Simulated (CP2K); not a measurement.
**C2H9NPSi+ (SMILES C=NC[SiH2][PH3+]) at PM6**

What is the vertical ionisation energy of C2H9NPSi+ at PM6? 

The results are computed with CP2K 2026.2.

## 1. The molecule

C2H9NPSi+ has 14 atoms, charge +1, and is taken as a singlet. SMILES: `C=NC[SiH2][PH3+]`. The coordinates come from a GFN2-xTB relaxation. This is one conformer, not always the lowest.

Bond lengths: C1–N2 1.256 Å, N2–C3 1.439 Å, C3–Si4 1.930 Å, Si4–P5 2.313 Å, C1–H6 1.087 Å, C1–H7 1.081 Å, C3–H8 1.095 Å, C3–H9 1.092 Å, Si4–H10 1.459 Å, Si4–H11 1.460 Å, P5–H12 1.371 Å, P5–H13 1.373 Å, P5–H14 1.408 Å. Some angles: C1–N2–C3 124.1°, N2–C3–Si4 101.9°, C3–Si4–P5 84.4°, N2–C1–H6 123.5°, N2–C1–H7 118.8°, N2–C3–H8 108.3°, N2–C3–H9 112.7°, Si4–C3–H8 110.3°, Si4–C3–H9 116.6°, C3–Si4–H10 116.9°.

## 2. Energy and forces at PM6

Input file calc.py:

```python
import numpy as np
from ase import Atoms
from ase.calculators.cp2k import CP2K

atoms = Atoms(['C', 'N', 'C', 'Si', 'P', 'H', 'H', 'H', 'H', 'H', 'H', 'H', 'H', 'H'],
              positions=[(-0.105190, 1.708080, 1.244810),
                         (-0.098370, 0.818290, 0.358740),
                         (-1.284580, 0.257590, -0.231870),
                         (-0.678770, -1.500340, -0.750090),
                         (1.431830, -0.645530, -0.341990),
                         (-1.013440, 2.159910, 1.634530),
                         (0.838910, 2.057910, 1.639030),
                         (-1.539190, 0.848340, -1.118070),
                         (-2.148380, 0.300310, 0.434970),
                         (-0.766920, -1.836960, -2.166590),
                         (-0.900020, -2.555860, 0.234620),
                         (1.902170, 0.414650, -1.073030),
                         (1.969700, -0.444300, 0.905520),
                         (2.392260, -1.582100, -0.770590)])
atoms.set_cell([20.5, 20.7, 19.8])
atoms.center()
inp = """
&FORCE_EVAL
  METHOD QUICKSTEP
  &DFT
    CHARGE 1
    MULTIPLICITY 1
    &QS
      METHOD PM6
      EPS_DEFAULT 1.0E-10
      &SE
        &COULOMB
          CUTOFF [angstrom] 50
          RC_RANGE [angstrom] 0
        &END COULOMB
        &EXCHANGE
          CUTOFF [angstrom] 50
          RC_RANGE [angstrom] 0
        &END EXCHANGE
      &END SE
    &END QS
    &POISSON
      PERIODIC NONE
      POISSON_SOLVER ANALYTIC
    &END POISSON
    &SCF
      SCF_GUESS ATOMIC
      EPS_SCF 1.0E-06
      MAX_SCF 150
      ADDED_MOS 4
      &DIAGONALIZATION
        ALGORITHM STANDARD
      &END DIAGONALIZATION
      &MIXING
        METHOD DIRECT_P_MIXING
        ALPHA 0.4
      &END MIXING
    &END SCF
    &PRINT
      &MOMENTS
        PERIODIC F
        REFERENCE COM
        MAX_MOMENT 1
      &END MOMENTS
      &MO ON
        ENERGIES T
        OCCUPATION_NUMBERS T
        NDIGITS 6
        &EACH
          QS_SCF 0
        &END EACH
        ADD_LAST NUMERIC
      &END MO
      &HIRSHFELD OFF
      &END HIRSHFELD
    &END PRINT
  &END DFT
  &SUBSYS
  &END SUBSYS
&END FORCE_EVAL
"""
calc = CP2K(command="cp2k.psmp -s", label="mol", inp=inp, basis_set=None, basis_set_file=None, potential_file=None, pseudo_potential=None, xc=None, cutoff=None, max_scf=None, charge=None, uks=False,
            force_eval_method=None, print_level="LOW", poisson_solver=None, stress_tensor=False)
atoms.calc = calc
e = atoms.get_potential_energy()
f = atoms.get_forces()
print(f"energy = {e:.6f} eV")
print("forces (eV/angstrom):")
for s, v in zip(atoms.get_chemical_symbols(), f):
    print(f"{s:2s} {v[0]:10.5f} {v[1]:10.5f} {v[2]:10.5f}")
```

Run with:

```bash
$ OMP_NUM_THREADS=1 python calc.py
```

Log:

```text
energy = -759.198106 eV
forces (eV/angstrom):
C    -0.55646    1.65420    1.51951
N     1.14697   -1.08935   -1.14404
C    -0.61478   -1.22512   -0.44699
Si    4.24244    2.79625    1.36354
P    -5.16587   -3.94199   -1.76659
H    -0.10188    0.47552    0.46218
H     0.29204    0.36813    0.36063
H    -0.51865    0.37558   -0.66353
H    -0.77341   -0.06632    0.17092
H    -0.03536   -0.11156   -0.24917
H    -0.06840   -0.26760    0.07429
H     0.50210    2.18848   -1.59479
H     0.53021    0.31331    2.58023
H     1.12106   -1.46954   -0.66618
```

mol.out (excerpt; [...] marks lines left out):

```text
CP2K| version string:                                       CP2K version 2026.2
[...]
 GLOBAL| Method name                                                        CP2K
[...]
 GLOBAL| Run type                                                   ENERGY_FORCE
[...]
 *** WARNING in qs_kind_types.F:2264 :: Information provided in the input ***
 *** file regarding BASIS for KIND <C> will be ignored!                   ***
 *** WARNING in qs_kind_types.F:2264 :: Information provided in the input ***
 *** file regarding BASIS for KIND <N> will be ignored!                   ***
 *** WARNING in qs_kind_types.F:2264 :: Information provided in the input ***
 *** file regarding BASIS for KIND <Si> will be ignored!                  ***
 *** WARNING in qs_kind_types.F:2264 :: Information provided in the input ***
 *** file regarding BASIS for KIND <P> will be ignored!                   ***
 *** WARNING in qs_kind_types.F:2264 :: Information provided in the input ***
[... 55 lines left out ...]
  Step     Update method      Time    Convergence         Total energy    Change
[...]
  *** SCF run converged in    17 steps ***
[...]
 SE_DIPOLE| Moment [Debye]         -1.05354462       1.25723423       0.40814729
 SE_DIPOLE| Derivative [a.u.]       0.00000000       0.00000000       0.00000000
 ENERGY| Total FORCE_EVAL ( QS ) energy [hartree]            -27.900018257197203
[...]
```

Wall time 0.71 s (1 thread of Arm Neoverse V2, shared host).

## 3. Doublet [C2H9NPSi]2+, same level

Input file run.py:

```python
import numpy as np
from ase import Atoms
from ase.calculators.cp2k import CP2K

atoms = Atoms(['C', 'N', 'C', 'Si', 'P', 'H', 'H', 'H', 'H', 'H', 'H', 'H', 'H', 'H'],
              positions=[(-0.105190, 1.708080, 1.244810),
                         (-0.098370, 0.818290, 0.358740),
                         (-1.284580, 0.257590, -0.231870),
                         (-0.678770, -1.500340, -0.750090),
                         (1.431830, -0.645530, -0.341990),
                         (-1.013440, 2.159910, 1.634530),
                         (0.838910, 2.057910, 1.639030),
                         (-1.539190, 0.848340, -1.118070),
                         (-2.148380, 0.300310, 0.434970),
                         (-0.766920, -1.836960, -2.166590),
                         (-0.900020, -2.555860, 0.234620),
                         (1.902170, 0.414650, -1.073030),
                         (1.969700, -0.444300, 0.905520),
                         (2.392260, -1.582100, -0.770590)])
atoms.set_cell([20.5, 20.7, 19.8])
atoms.center()
cp2k_input = """
&FORCE_EVAL
    METHOD QUICKSTEP
    &DFT
        CHARGE 2
        MULTIPLICITY 2
        SPIN_POLARIZED T
        &QS
            METHOD PM6
            EPS_DEFAULT 1.0E-10
            &SE
                &COULOMB
                    CUTOFF [angstrom] 50
                    RC_RANGE [angstrom] 0
                &END COULOMB
                &EXCHANGE
                    CUTOFF [angstrom] 50
                    RC_RANGE [angstrom] 0
                &END EXCHANGE
            &END SE
        &END QS
        &POISSON
            PERIODIC NONE
            POISSON_SOLVER ANALYTIC
        &END POISSON
        &SCF
            SCF_GUESS ATOMIC
            EPS_SCF 1.0E-06
            MAX_SCF 150
            &DIAGONALIZATION
                ALGORITHM STANDARD
            &END DIAGONALIZATION
            &MIXING
                METHOD DIRECT_P_MIXING
                ALPHA 0.4
            &END MIXING
        &END SCF
        &PRINT
            &MOMENTS
                PERIODIC F
                REFERENCE COM
                MAX_MOMENT 1
            &END MOMENTS
            &MO ON
                ENERGIES T
                OCCUPATION_NUMBERS T
                NDIGITS 6
                &EACH
                    QS_SCF 0
                &END EACH
                ADD_LAST NUMERIC
            &END MO
            &HIRSHFELD OFF
            &END HIRSHFELD
        &END PRINT
    &END DFT
    &SUBSYS
    &END SUBSYS
&END FORCE_EVAL
"""
cp2k = CP2K(command="cp2k.psmp -s", label="run", inp=cp2k_input, basis_set=None, basis_set_file=None, potential_file=None, pseudo_potential=None, xc=None, cutoff=None, max_scf=None, charge=None, uks=False,
            force_eval_method=None, print_level="LOW", poisson_solver=None, stress_tensor=False)
atoms.calc = cp2k
print("E / eV:", round(atoms.get_potential_energy(), 6))
forces = atoms.get_forces()
print(np.array2string(forces, precision=5, suppress_small=True))
print("largest force / (eV/A): %.4f" % np.linalg.norm(forces, axis=1).max())
```

Run with:

```bash
$ OMP_NUM_THREADS=1 python run.py
```

Log:

```text
E / eV: -745.999317
[[ 2.01114  0.32806  0.41017]
 [-4.10454  0.21323 -0.16159]
 [ 1.92014 -0.66789 -0.3367 ]
 [ 3.53274  1.32126  0.75317]
 [-4.47625 -4.05616 -1.78394]
 [-0.70703  0.74501  0.41121]
 [ 0.6372   0.77439  0.913  ]
 [-0.63753  0.44398 -0.99039]
 [-0.87026 -0.22111  0.50269]
 [ 0.11029  0.10781 -0.25326]
 [ 0.06136 -0.05454  0.22524]
 [ 0.68996  2.34035 -1.6356 ]
 [ 0.72774  0.36982  2.69022]
 [ 1.10504 -1.64422 -0.7442 ]]
largest force / (eV/A): 6.2985
```

run.out (excerpt; [...] marks lines left out):

```text
CP2K| version string:                                       CP2K version 2026.2
[...]
 GLOBAL| Method name                                                        CP2K
[...]
 GLOBAL| Run type                                                   ENERGY_FORCE
[...]
 *** WARNING in qs_kind_types.F:2264 :: Information provided in the input ***
 *** file regarding BASIS for KIND <C> will be ignored!                   ***
 *** WARNING in qs_kind_types.F:2264 :: Information provided in the input ***
 *** file regarding BASIS for KIND <N> will be ignored!                   ***
 *** WARNING in qs_kind_types.F:2264 :: Information provided in the input ***
 *** file regarding BASIS for KIND <Si> will be ignored!                  ***
 *** WARNING in qs_kind_types.F:2264 :: Information provided in the input ***
 *** file regarding BASIS for KIND <P> will be ignored!                   ***
 *** WARNING in qs_kind_types.F:2264 :: Information provided in the input ***
[... 62 lines left out ...]
  Step     Update method      Time    Convergence         Total energy    Change
[...]
  *** SCF run converged in    31 steps ***
[...]
 SE_DIPOLE| Moment [Debye]         -0.49324653      -1.39104083      -1.13132988
 SE_DIPOLE| Derivative [a.u.]       0.00000000       0.00000000       0.00000000
 ENERGY| Total FORCE_EVAL ( QS ) energy [hartree]            -27.414971667791562
[...]
```

Run time: 0.72 s. Hardware: 1 thread of Arm Neoverse V2, shared host.

## 4. What came out

Level: PM6.

| quantity | value |
| --- | --- |
| singlet C2H9NPSi+: total energy | -27.90002 Eh |
| singlet C2H9NPSi+: HOMO energy | -13.85 eV |
| singlet C2H9NPSi+: LUMO energy | -4.32 eV |
| singlet C2H9NPSi+: HOMO–LUMO gap | 9.52 eV |
| singlet C2H9NPSi+: heat of formation | 80.9 kcal/mol |
| doublet [C2H9NPSi]2+: total energy | -27.41497 Eh |
| doublet [C2H9NPSi]2+: HOMO energy (highest over α and β) | -19.98 eV |
| doublet [C2H9NPSi]2+: heat of formation | 385.3 kcal/mol |
| vertical ionisation energy (to the doublet dication) | 13.199 eV |

In words: The vertical ionisation energy comes to 13.20 eV (304 kcal/mol).
